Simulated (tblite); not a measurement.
# C8H10BN: the cost of one run

Programs: tblite 0.8.0 and PySCF 2.14.0, with density-fitted response routines of our own. Each step states its level of theory. These are calculated values for one molecule in the gas phase, unless marked as measured. Atoms count from 0, in the outputs and in this text.

**1. The starting structure**

20 atoms, charge 0, multiplicity 1; geometry from: force field or distance geometry start.

Bonds of the start (Å): C0–C1 1.22, C1–C2 1.42, C2–C3 1.33, C3–B4 1.57, B4–C5 1.55, C5–N6 1.16, B4–C7 1.59, C7–C8 1.52, C7–C9 1.52, C0–H10 1.06, C2–H11 1.10, C3–H12 1.09, C7–H13 1.09, C8–H14 1.11, C8–H15 1.11, C8–H16 1.09, C9–H17 1.12, C9–H18 1.11, C9–H19 1.10.

**2. Optimising the geometry with GFN2-xTB**

Job settings and geometry (Å):

```
{"job": {"kind": "relax", "xc": "GFN2-xTB", "basis": "xTB"}, "charge": 0, "multiplicity": 1}
C      4.777800    -0.424100    -0.321100
C      3.589000    -0.453200    -0.602000
C      2.211500    -0.495800    -0.931300
C      1.301600     0.254700    -0.323100
B     -0.223500     0.183400    -0.709100
C     -0.731700     1.320200    -1.639600
N     -1.105700     2.183800    -2.319100
C     -1.170400    -0.202100     0.511100
C     -1.975300     1.059800     0.793200
C     -2.078700    -1.376000     0.197800
H      5.812300    -0.376500    -0.092100
H      1.861500    -1.158800    -1.739700
H      1.637600     0.900500     0.490200
H     -0.597400    -0.439300     1.405600
H     -2.917100     0.970600     0.204300
H     -1.470200     1.963300     0.388000
H     -2.131000     1.106100     1.872900
H     -2.852900    -1.456000     1.009500
H     -1.412300    -2.260400     0.192200
H     -2.530300    -1.289600    -0.800200
```

The run is started by

```console
$ OMP_NUM_THREADS=1 python probes_run.py task.json out
```

This one command runs all jobs of the session in turn.

Q: Estimate the wall time and peak memory of this first job on 1 thread of Intel Xeon at 2.50GHz, shared host.

About 3 s, with a peak of 0.18 GiB.
